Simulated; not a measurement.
**CHClNSi (SMILES N#C[SiH]Cl) at USVWN5/def2-SVPD**

Aim: the vertical doublet–quartet gap of CHClNSi at USVWN5/def2-SVPD, from 2 runs. 

The calculation is run with an electronic-structure code.

68 further runs of the same task are left out: 68 set aside as unsound or not needed. Runs told in other sessions of the task aren't counted.

### 1 Starting point

CHClNSi: 5 atoms, total charge 0, spin state doublet. SMILES: `N#C[SiH]Cl`. The shape is that of a PBE0-D4/def2-TZVP optimisation.

Bond lengths: N1–C2 1.154 Å, C2–Si3 1.834 Å, Si3–Cl4 2.035 Å, Si3–H5 1.481 Å. Angles: N1–C2–Si3 174.6°, C2–Si3–Cl4 109.0°, C2–Si3–H5 108.9°, Cl4–Si3–H5 110.9°.

### 2 A single-point energy at USVWN5/def2-SVPD

Input file run.yaml:

```yaml
crystal:
  periodic: [false, false, false]
  atoms:
    - {symbol: N, position_ang: [-1.370200, 0.130500, -1.827500]}
    - {symbol: C, position_ang: [-0.756100, 0.007500, -0.858000]}
    - {symbol: Si, position_ang: [0.105400, -0.310100, 0.730000]}
    - {symbol: Cl, position_ang: [2.040100, -0.810700, 0.347000]}
    - {symbol: H, position_ang: [0.030700, 0.909000, 1.567100]}
basis:
  gaussian:
    orbitals: def2-SVPD
magnetization:
  spin_polarized: true
  initial_magnetization: 1
hamiltonian:
  xc: {name: SVWN5}
output: {orbitals: {seedname: orbitals}}
accuracy: high
```

Launch:

```console
$ dft run run.yaml --threads 1 --pin off --max-ram 2610MiB --events-out events.jsonl --progress --plain --runs-dir runs
```

The log of the run:

```text
Warning: RAYON_NUM_THREADS=1 ignored (pool sized by the plan → 1); use --threads N
Functional definition: SVWN5
  name "SVWN5"
  exchange = slater_x
  correlation = vwn5_c
1886 factors; integrals over basis functions are off by at most 3.8e-9 eV
mean field evaluation 1: about -22834.5027 eV, gradient 3.5e1 eV
mean field evaluation 2: about -22714.7651 eV, gradient 1.2e2 eV
mean field evaluation 4: about -22839.3852 eV, gradient 2.2e1 eV
mean field evaluation 8: about -22841.4104 eV, gradient 1.2e-1 eV
mean field evaluation 16: about -22841.4054 eV, gradient 1.1e-4 eV
mean field -22841.40540260 eV, -839.4061660849 hartree, gradient 3.2e-8 eV, S^2 0.751296; 0 other end points of the search recorded, 0 dependent functions left out
reference -22841.40540629 eV, -839.4061662206 hartree; 23, 22 occupied and 76, 77 virtual orbitals, 1886 factors
Total energy: -22841.40540629 eV, -839.4061662206 hartree
```

Wall time 5.1 s (1 thread of Arm Neoverse V2, shared host); peak memory 0.27 GiB.

### 3 The quartet at the same level

Input file run.yaml:

```yaml
crystal:
  periodic: [false, false, false]
  atoms:
    - symbol: "N"
      position_ang: [-1.370200, 0.130500, -1.827500]
    - symbol: C
      position_ang: [-0.756100, 0.007500, -0.858000]
    - symbol: Si
      position_ang: [0.105400, -0.310100, 0.730000]
    - symbol: Cl
      position_ang: [2.040100, -0.810700, 0.347000]
    - symbol: H
      position_ang: [0.030700, 0.909000, 1.567100]
basis:
  gaussian: {orbitals: def2-SVPD}
magnetization: {spin_polarized: true, initial_magnetization: 3}
hamiltonian: {xc: {name: SVWN5}}
accuracy: high
output: {orbitals: {seedname: orbitals}}
```

Launch:

```console
$ dft run run.yaml --threads 1 --pin off --max-ram 2610MiB --events-out events.jsonl --progress --plain --runs-dir runs
```

The log of the run:

```text
Warning: RAYON_NUM_THREADS=1 ignored (pool sized by the plan → 1); use --threads N
Functional definition: SVWN5
  name "SVWN5"
  exchange = slater_x
  correlation = vwn5_c
1886 factors; integrals over basis functions are off by at most 3.8e-9 eV
mean field evaluation 1: about -22815.3616 eV, gradient 5.4e1 eV
mean field evaluation 2: about -22470.0631 eV, gradient 1.6e2 eV
mean field evaluation 4: about -22833.9871 eV, gradient 1.7e1 eV
mean field evaluation 8: about -22834.3925 eV, gradient 1.1e1 eV
mean field evaluation 16: about -22835.5145 eV, gradient 3.7e-1 eV
mean field evaluation 32: about -22835.5155 eV, gradient 3.9e-6 eV
mean field evaluation 64: about -22835.3880 eV, gradient 1.1e0 eV
mean field evaluation 96: about -22835.3625 eV, gradient 2.5e0 eV
mean field -22835.51551465 eV, -839.1897166950 hartree, gradient 9.3e-8 eV, S^2 3.754166; 8 other end points of the search recorded, 0 dependent functions left out
reference -22835.51551826 eV, -839.1897168277 hartree; 24, 21 occupied and 75, 78 virtual orbitals, 1886 factors
Total energy: -22835.51551826 eV, -839.1897168277 hartree
```

Run time: 11 s. Hardware: 1 thread of Arm Neoverse V2, shared host; peak memory 0.3 GiB.

### 4 Summary of results

Level: USVWN5/def2-SVPD.

| quantity | value |
| --- | --- |
| doublet: total energy | -839.40617 Eh |
| doublet: HOMO energy (highest over α and β) | -6.18 eV |
| doublet: LUMO energy (lowest over α and β) | -5.06 eV |
| doublet: ⟨S²⟩ | 0.751 |
| quartet: total energy | -839.18972 Eh |
| quartet: HOMO energy (highest over α and β) | -2.96 eV |
| quartet: ⟨S²⟩ | 3.754 |
| vertical energy of the quartet above the doublet | 5.890 eV |

**Reading.** At this shape the quartet lies 5.89 eV (136 kcal/mol) above the doublet.
